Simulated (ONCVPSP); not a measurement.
# Arsenic: generating and testing an ONCV potential

Do these settings give a usable potential? It is generated, then checked for transferability, scattering, ghosts and hardness.

Method: ONCVPSP 4.0.1.1 (patched build), PBE, scalar-relativistic.

### Step 1. The design

Typed settings, in words:

```json
{"element": "arsenic (As, Z = 33)", "type": "optimised norm-conserving Vanderbilt (ONCV)", "frozen core": "[Ne]", "valence charge": "23", "reference configuration": "3s2 3p6 3d10 4s2 4p2.5 (charge +0.5)", "partial waves": "3s+4s: rc 1.10 bohr, ncon 3, nbas 6, qcut 11.1 1/bohr, 2 projectors; 3p+4p: rc 0.95 bohr, ncon 3, nbas 7, qcut 11.3 1/bohr, 2 projectors; 3d: rc 1.20 bohr, ncon 4, nbas 9, qcut 13.1 1/bohr, 2 projectors, debl 2 Ha", "local potential": "polynomial inside 0.65 bohr (lpopt 5, dvloc0 0 Ha)", "core correction": "Teter function, fcfact 3.75, rcfact 1.65"}
```

The nodes and maxima of the atom's own shells, from an earlier all-electron run, set the scale for the radii.

All-electron outer shells of the reference configuration (PBE, scalar-relativistic, ld1.x):

```
shell  level (eV)  outermost node (bohr)  outermost maximum (bohr)
   2s    -1491.40                   0.06                      0.17
   2p    -1308.30                      –                      0.14
   3s     -194.93                   0.25                      0.52
   3p     -138.31                   0.22                      0.52
   3d      -45.27                      –                      0.47
   4s      -18.74                   0.73                      1.61
   4p       -9.09                   0.78                      1.95
```

### Step 2. The generation run

File As.dat:

```
# ATOM AND REFERENCE CONFIGURATION
# atsym  z   nc   nv     iexc    psfile
  As 33.00    3    5        4      upf
#
#   n    l    f
    1    0    2.00
    2    0    2.00
    2    1    6.00
    3    0    2.00
    3    1    6.00
    3    2   10.00
    4    0    2.00
    4    1    2.50
#
# PSEUDOPOTENTIAL AND OPTIMIZATION
# lmax
    2
#
#   l,   rc,      ep,       ncon, nbas, qcut
    0    1.10    0.00    3    6   11.10
    1    0.95    0.00    3    7   11.30
    2    1.20    0.00    4    9   13.10
#
# LOCAL POTENTIAL
# lloc, lpopt,  rc(5),   dvloc0
    4    5    0.65    0.00
#
# VANDERBILT-KLEINMAN-BYLANDER PROJECTORs
# l, nproj, debl
    0    2    2.40
    1    2    3.00
    2    2    2.00
#
# MODEL CORE CHARGE
# icmod, fcfact, rcfact
    3    3.75    1.65
#
# LOG DERIVATIVE ANALYSIS
# epsh1, epsh2, depsh
   -9.00    5.00    0.04
#
# OUTPUT GRID
# rlmax, drl
    6.00    0.01
#
# TEST CONFIGURATIONS
# ncnf
    4
# nvcnf
#   n    l    f
    5
    3    0    2.00
    3    1    6.00
    3    2   10.00
    4    0    2.00
    4    1    3.00
#
    5
    3    0    2.00
    3    1    6.00
    3    2   10.00
    4    0    2.00
    4    1    2.00
#
    5
    3    0    2.00
    3    1    6.00
    3    2   10.00
    4    0    2.00
    4    1    1.00
#
    5
    3    0    2.00
    3    1    6.00
    3    2    9.00
    4    0    2.00
    4    1    3.00
#
```

The run is started by

```
$ oncvpsp.x < As.dat > As.out
```

Output in As.out (without the consistency checks and plot data):

```text
ONCVPSP  (Optimized Norm-Conservinng Vanderbilt PSeudopotential)
scalar-relativistic version 4.0.1.1, modified

#   n    l    f        energy (Ha)
    1    0    2.00    -4.3085634E+02
    2    0    2.00    -5.4807944E+01
    2    1    6.00    -4.8079016E+01
    3    0    2.00    -7.1636962E+00
    3    1    6.00    -5.0826464E+00
    3    2   10.00    -1.6635432E+00
    4    0    2.00    -6.8870543E-01
    4    1    2.50    -3.3413895E-01

Reference configufation results
  iterations    24
  all-electron total energy (Ha)   -2.26067586D+03

Begin loop to  construct optimized pseudo wave functions
and semi-local pseudopoentials for all angular momenta

Calculating optimized projector #   1

 for l=   0

    Fraction of norm inside rc  0.973087
    Optimizing pswf for qcut=  11.09 a_B^-1,  ecut=  61.54 Ha
    Residual kinetic energy error=  2.88D-06 Ha

    Energy error per electron        Cutoff
         Ha          eV             Ha
         0.01000     0.27211       18.09
         0.00100     0.02721       35.86
         0.00010     0.00272       47.14
         0.00001     0.00027       55.51

Calculating optimized projector #   2

 for l=   0

    Fraction of norm inside rc  0.090361
    Optimizing pswf for qcut=  11.09 a_B^-1,  ecut=  61.54 Ha
    Residual kinetic energy error=  3.13D-06 Ha

    Energy error per electron        Cutoff
         Ha          eV             Ha
         0.01000     0.27211       15.28
         0.00100     0.02721       36.81
         0.00010     0.00272       48.89
         0.00001     0.00027       57.49

Calculating optimized projector #   1

 for l=   1

    Fraction of norm inside rc  0.903068
    Optimizing pswf for qcut=  11.30 a_B^-1,  ecut=  63.85 Ha
    Residual kinetic energy error=  1.19D-04 Ha

    Energy error per electron        Cutoff
         Ha          eV             Ha
         0.01000     0.27211       46.38
         0.00100     0.02721       55.69
         0.00010     0.00272       65.63
         0.00001     0.00027      191.76

Calculating optimized projector #   2

 for l=   1

    Fraction of norm inside rc  0.030325
    Optimizing pswf for qcut=  11.30 a_B^-1,  ecut=  63.85 Ha
    Residual kinetic energy error=  2.17D-05 Ha

    Energy error per electron        Cutoff
         Ha          eV             Ha
         0.01000     0.27211       35.81
         0.00100     0.02721       48.18
         0.00010     0.00272       57.98
         0.00001     0.00027       68.96

   Wellstate for l =  2  n =  4
     eigenvalue =   0.3365
     asymptotic potential =   0.8365
     half-point radius =  3.4507

Calculating optimized projector #   1

 for l=   2

    Fraction of norm inside rc  0.919635
    Optimizing pswf for qcut=  13.09 a_B^-1,  ecut=  85.71 Ha
    Residual kinetic energy error=  1.17D-05 Ha

    Energy error per electron        Cutoff
         Ha          eV             Ha
         0.01000     0.27211       62.43
         0.00100     0.02721       71.94
         0.00010     0.00272       78.94
         0.00001     0.00027       90.26

Calculating optimized projector #   2

 for l=   2

    Fraction of norm inside rc  0.041809
    Optimizing pswf for qcut=  13.09 a_B^-1,  ecut=  85.71 Ha
    Residual kinetic energy error=  6.45D-06 Ha

    Energy error per electron        Cutoff
         Ha          eV             Ha
         0.01000     0.27211       53.68
         0.00100     0.02721       66.83
         0.00010     0.00272       76.11
         0.00001     0.00027       84.01

Construct Vanderbilt / Kleinmman-Bylander projectors

B matrix Hermiticity error, ll=   0
   1   2    1.3329E-03

  Orthonormal projector coefficients  2.2383E+01  3.5900E+00

B matrix Hermiticity error, ll=   1
   1   2    7.1647E-04

  Orthonormal projector coefficients  3.6390E+01  5.3689E+00

B matrix Hermiticity error, ll=   2
   1   2    2.4379E-04

  Orthonormal projector coefficients -8.0534E+00 -5.0800E+00

Model core correction analysis
  based on d2Exc/dn_idn_j

d2excae - all-electron derivatives

   -4.789459D-02   -4.498538D-02   -3.668818D-02   -3.196068D-03
   -1.711844D-03
   -4.498550D-02   -4.389222D-02   -3.630986D-02   -3.638004D-03
   -1.937132D-03
   -3.668847D-02   -3.631003D-02   -3.595813D-02   -5.993146D-03
   -3.133591D-03
   -3.195921D-03   -3.637798D-03   -5.992765D-03   -3.293773D-02
   -2.709475D-02
   -1.711823D-03   -1.937086D-03   -3.133437D-03   -2.709383D-02
   -2.804009D-02

d2excps - pseudofunction derivatives with no core correction

   -6.446876D-02   -4.723801D-02   -3.591529D-02   -5.385676D-03
   -2.244638D-03
   -4.724041D-02   -4.513499D-02   -3.832658D-02   -4.013291D-03
   -2.174227D-03
   -3.591556D-02   -3.832666D-02   -3.699587D-02   -5.517847D-03
   -3.026808D-03
   -5.386887D-03   -4.013116D-03   -5.517462D-03   -3.306798D-02
   -2.709633D-02
   -2.244817D-03   -2.174195D-03   -3.026653D-03   -2.709541D-02
   -2.804123D-02

rms 2nd derivative error    3.509191E-03

rmatch, rhocmatch    0.3039  117.4406

Teter function model core charge with specified parameters

d2excps - pseudofunction derivatives with core correction

   -4.221094D-02   -3.937055D-02   -3.335310D-02   -3.209379D-03
   -1.716975D-03
   -3.937050D-02   -4.005572D-02   -3.621650D-02   -3.300879D-03
   -1.844299D-03
   -3.335301D-02   -3.621647D-02   -3.612002D-02   -5.285915D-03
   -2.882547D-03
   -3.209226D-03   -3.300670D-03   -5.285527D-03   -3.285464D-02
   -2.704915D-02
   -1.716945D-03   -1.844251D-03   -2.882391D-03   -2.704824D-02
   -2.802048D-02

rms 2nd derivative error    2.313020E-03

Pseudoatom total energy -321.602988

Diagnostic tests using Vanderbilt-Kleinman-Bylander pseudopotentials
  1 or more projectors used as specified by nproj input data

   l    rcore       rmatch      e in        delta e   norm test  slope test

   0   1.1063078   1.1398977  -7.1636962   0.0000192   1.0003452   1.0003068
   0   1.1063078   1.1398977  -0.6887054   0.0000210   1.0000700   1.0000360

   1   0.9526348   0.9815589  -5.0826464   0.0001777   1.0001768   1.0002279
   1   0.9526348   0.9815589  -0.3341389   0.0000452   1.0002934   1.0001308

   2   1.2029503   1.2394745  -1.6635432  -0.0000101   1.0002246   1.0002475
   2   1.2029503   1.2394745   0.3364568   0.0000282   1.0003508   1.0003508

 Testing for bound ghosts
   n   l    E NL Schr. Eq   E Basis Diag.   E Cutoff

   1   0       -7.163677       -7.163673    105.42
   2   0       -0.688684       -0.602173    105.42

   2   1       -5.082469       -5.082357    246.38
   3   1       -0.334094        0.051191    246.38

   3   2       -1.663553       -1.663427    307.05

 Testing for highly-localized positive-energy ghosts
       l    <radius>/rc     E Basis Diag.   E Cutoff

       1        0.894133       90.442288    246.38  WARNING - GHOST(+)

Test configuration 0

   n   l     f        eae           eps        diff
   1   0  2.0000 -430.85633813
   2   0  2.0000  -54.80794436
   2   1  6.0000  -48.07901569
   3   0  2.0000   -7.16369622   -7.16367697    1.92D-05
   3   1  6.0000   -5.08264641   -5.08246875    1.78D-04
   3   2 10.0000   -1.66354322   -1.66355328   -1.01D-05
   4   0  2.0000   -0.68870543   -0.68868445    2.10D-05
   4   1  2.5000   -0.33413895   -0.33409376    4.52D-05

    Total energies and differences
      AE_ref= -2.26067586D+03  AE_tst= -2.26067586D+03  dif=  0.00D+00
      PS_ref= -3.21602988D+02  PS_tst= -3.21602988D+02  dif= -1.80D-11
      PSP excitation error=  1.80D-11

Test configuration 1

   n   l     f        eae           eps        diff
   1   0  2.0000 -430.68474654
   2   0  2.0000  -54.63741766
   2   1  6.0000  -47.90834793
   3   0  2.0000   -6.99360286   -6.99353640    6.65D-05
   3   1  6.0000   -4.91255763   -4.91235872    1.99D-04
   3   2 10.0000   -1.49369658   -1.49369573    8.49D-07
   4   0  2.0000   -0.53265325   -0.53264163    1.16D-05
   4   1  3.0000   -0.19091332   -0.19087979    3.35D-05

    Total energies and differences
      AE_ref= -2.26067586D+03  AE_tst= -2.26080651D+03  dif= -1.31D-01
      PS_ref= -3.21602988D+02  PS_tst= -3.21733639D+02  dif= -1.31D-01
      PSP excitation error= -1.98D-07

Test configuration 2

   n   l     f        eae           eps        diff
   1   0  2.0000 -431.04793338
   2   0  2.0000  -54.99773572
   2   1  6.0000  -48.26903610
   3   0  2.0000   -7.35274464   -7.35286337   -1.19D-04
   3   1  6.0000   -5.27167127   -5.27155909    1.12D-04
   3   2 10.0000   -1.85213267   -1.85217204   -3.94D-05
   4   0  2.0000   -0.85830378   -0.85827855    2.52D-05
   4   1  2.0000   -0.49022998   -0.49017388    5.61D-05

    Total energies and differences
      AE_ref= -2.26067586D+03  AE_tst= -2.26047028D+03  dif=  2.06D-01
      PS_ref= -3.21602988D+02  PS_tst= -3.21397407D+02  dif=  2.06D-01
      PSP excitation error= -3.70D-06

Test configuration 3

   n   l     f        eae           eps        diff
   1   0  2.0000 -431.48242963
   2   0  2.0000  -55.42607330
   2   1  6.0000  -48.69813149
   3   0  2.0000   -7.77848885   -7.77922307   -7.34D-04
   3   1  6.0000   -5.69728781   -5.69747234   -1.85D-04
   3   2 10.0000   -2.27619489   -2.27636051   -1.66D-04
   4   0  2.0000   -1.22918273   -1.22917486    7.87D-06
   4   1  1.0000   -0.83306953   -0.83299875    7.08D-05

    Total energies and differences
      AE_ref= -2.26067586D+03  AE_tst= -2.25981179D+03  dif=  8.64D-01
      PS_ref= -3.21602988D+02  PS_tst= -3.20738887D+02  dif=  8.64D-01
      PSP excitation error= -3.56D-05

Test configuration 4

   n   l     f        eae           eps        diff
   1   0  2.0000 -431.54171459
   2   0  2.0000  -55.54168771
   2   1  6.0000  -48.80894254
   3   0  2.0000   -7.79203305   -7.78427613    7.76D-03
   3   1  6.0000   -5.70204567   -5.69154592    1.05D-02
   3   2  9.0000   -2.26515239   -2.23985918    2.53D-02
   4   0  2.0000   -0.96122768   -0.96141850   -1.91D-04
   4   1  3.0000   -0.55929211   -0.55916506    1.27D-04

    Total energies and differences
      AE_ref= -2.26067586D+03  AE_tst= -2.25893856D+03  dif=  1.74D+00
      PS_ref= -3.21602988D+02  PS_tst= -3.19876796D+02  dif=  1.73D+00
      PSP excitation error=  1.11D-02
```

It took 5.4 s on 1 thread of Neoverse-N1, shared host.

Partial waves on a coarse radial grid (AE all-electron, PS pseudo):

| r (bohr) | 3d AE | 3d PS |
| --- | --- | --- |
| 0.060 | 0.0607 | 0.0064 |
| 0.120 | 0.2740 | 0.0488 |
| 0.180 | 0.5488 | 0.1516 |
| 0.240 | 0.8015 | 0.3213 |
| 0.300 | 0.9938 | 0.5443 |
| 0.360 | 1.1198 | 0.7905 |
| 0.420 | 1.1857 | 1.0230 |
| 0.480 | 1.2034 | 1.2069 |
| 0.540 | 1.1862 | 1.3197 |
| 0.600 | 1.1451 | 1.3544 |
| 0.660 | 1.0888 | 1.3181 |
| 0.720 | 1.0239 | 1.2303 |
| 0.780 | 0.9547 | 1.1141 |
| 0.840 | 0.8845 | 0.9909 |
| 0.900 | 0.8153 | 0.8757 |
| 0.960 | 0.7485 | 0.7766 |
| 1.020 | 0.6851 | 0.6948 |
| 1.080 | 0.6254 | 0.6274 |
| 1.140 | 0.5697 | 0.5697 |
| 1.200 | 0.5182 | 0.5180 |
| 1.260 | 0.4706 | 0.4705 |
| 1.320 | 0.4270 | 0.4269 |
| 1.380 | 0.3870 | 0.3869 |
| 1.440 | 0.3506 | 0.3505 |
| 1.500 | 0.3173 | 0.3172 |
| 1.560 | 0.2871 | 0.2870 |

Densities times 4π (e/bohr³); a dash where the program caps the true core:

| r (bohr) | pseudo valence | true core | model core |
| --- | --- | --- | --- |
| 0.060 | 41.48 | – | 420.9 |
| 0.180 | 69.41 | – | 291.5 |
| 0.300 | 111.5 | 127.7 | 136 |
| 0.420 | 131.8 | 10.5 | 39.75 |
| 0.540 | 110.3 | 0.8105 | 6.181 |
| 0.660 | 68.14 | 0.06056 | 0.2885 |
| 0.780 | 34.06 | 0.004585 | 0.003563 |
| 0.900 | 15.83 | 0.0003468 | 0.004585 |
| 1.020 | 7.912 | 2.682e-05 | 5.494e-05 |
| 1.140 | 4.507 | 2.096e-06 | 0.0003136 |
| 1.260 | 2.885 | 1.629e-07 | 1.448e-06 |
| 1.380 | 2.027 | 0 | 3.969e-05 |
| 1.500 | 1.527 | 0 | 7.089e-08 |

### Step 3. The configuration tests of the same run

Excitation and ionisation energies from 3s2 3p6 3d10 4s2 4p2.5, with the error of the potential.

```csv
valence configuration,charge,ΔE all-electron (eV),error AE − PS (meV)
3s2 3p6 3d10 4s2 4p3,0,-3.555,0.0
3s2 3p6 3d10 4s2 4p2,+1,5.594,-0.1
3s2 3p6 3d10 4s2 4p1,+2,23.512,-1.0
3s2 3p6 3d9 4s2 4p3,+1,47.274,+302
```

### Step 4. Scattering by logarithmic derivatives

Taken from the files of the generation run. The phase is arctan(r·R′/R) of the radial function R, unwrapped, with energies in Ha. A pole is an energy at which the radial function vanishes at the test radius. The pseudo phase is shifted by a multiple of π to meet the all-electron one at the reference energy. Levels narrower than the energy grid can be missing from the poles. The last column is the largest difference on the grid between −0.5 and +0.5 Ha.

```tsv
channel	radius (bohr)	reference (Ha)	poles AE	poles PS	window around the reference with phases within 0.05 rad (Ha)	largest difference near zero (rad)
s	1.12	-0.69	-6.63	-6.63	the whole range	0.000
p	0.96	-0.33	-3.50	-3.50	the whole range	0.000
d	1.22	-1.66	-1.10	-1.10	the whole range	0.000
```

Phases (rad) along the scan:

| E (Ha) | s AE | s PS | d AE | d PS |
| --- | --- | --- | --- | --- |
| -8.96 | 1.007 | 1.007 | 1.320 | 1.320 |
| -8.24 | 0.579 | 0.579 | 1.305 | 1.305 |
| -7.52 | -0.973 | -0.973 | 1.287 | 1.287 |
| -6.80 | -1.521 | -1.521 | 1.264 | 1.264 |
| -6.08 | -1.679 | -1.679 | 1.236 | 1.236 |
| -5.36 | -1.764 | -1.764 | 1.198 | 1.198 |
| -4.64 | -1.829 | -1.829 | 1.142 | 1.142 |
| -3.92 | -1.889 | -1.890 | 1.050 | 1.050 |
| -3.20 | -1.956 | -1.956 | 0.856 | 0.856 |
| -2.48 | -2.038 | -2.038 | 0.202 | 0.202 |
| -1.76 | -2.147 | -2.147 | -1.146 | -1.146 |
| -1.04 | -2.304 | -2.304 | -1.592 | -1.592 |
| -0.32 | -2.547 | -2.547 | -1.782 | -1.782 |
| 0.40 | -2.917 | -2.917 | -1.934 | -1.934 |
| 1.12 | -3.382 | -3.383 | -2.116 | -2.116 |
| 1.84 | -3.788 | -3.790 | -2.406 | -2.406 |
| 2.56 | -4.062 | -4.064 | -2.919 | -2.919 |
| 3.28 | -4.236 | -4.239 | -3.574 | -3.574 |
| 4.00 | -4.351 | -4.354 | -4.021 | -4.021 |
| 4.72 | -4.431 | -4.436 | -4.260 | -4.260 |

### Step 5. Plane-wave cutoff and ghosts

Read off the output, the cutoffs (Ha) at which the residual kinetic energy of the hardest occupied pseudo-wave falls to 1 and 0.1 mHa per electron: 72 Ha and 79 Ha.

The program's own ghost test: no bound ghost flagged; GHOST(+) flagged for p at 2461.1 eV.

Cutoff (Ha) at which the first wave of each channel reaches a given error (Ha per electron):

| error | s | p | d |
| --- | --- | --- | --- |
| 1.0e-02 | 18.1 | 46.4 | 62.4 |
| 3.2e-03 | 21.0 | 51.6 | 67.7 |
| 1.0e-03 | 35.9 | 55.7 | 71.9 |
| 3.2e-04 | 42.2 | 59.9 | 75.5 |
| 1.0e-04 | 47.1 | 65.6 | 78.9 |
| 3.2e-05 | 51.3 | 125.4 | 82.3 |
| 1.0e-05 | 55.5 | 191.8 | 90.3 |

### Step 6. What came out

| quantity | value |
| --- | --- |
| cutoffs for 1 and 0.1 mHa per electron, occupied waves | 72 Ha and 79 Ha |
| bound ghosts | none found |
| GHOST(+) flags | p at 2461 eV |
| largest test error (AE − PS) | +302 meV, for 3s2 3p6 3d9 4s2 4p3 |
| largest phase difference near zero energy, channels read | 0.000 rad |
| rms error of d²Exc/dn², without and with the model core | 3.51 and 2.31 mHa |

In words: By total energies transferability is poor: the largest error is 302 meV on 47.3 eV, for 3s2 3p6 3d9 4s2 4p3. That test lies far up in energy; among those under 40 eV, nearer to bonding, the largest error is 1.0 meV. It counts as very hard, with 72 Ha needed at the looser tolerance. At the looser tolerance the 3d wave is the slowest; 3p needs 56 Ha. No bound ghost shows below the valence levels. Near zero energy the phases of the channels with partial waves agree within 0.001 rad. The program also flags highly localised states, GHOST(+) (p). All of this concerns the isolated atom, not yet a solid.
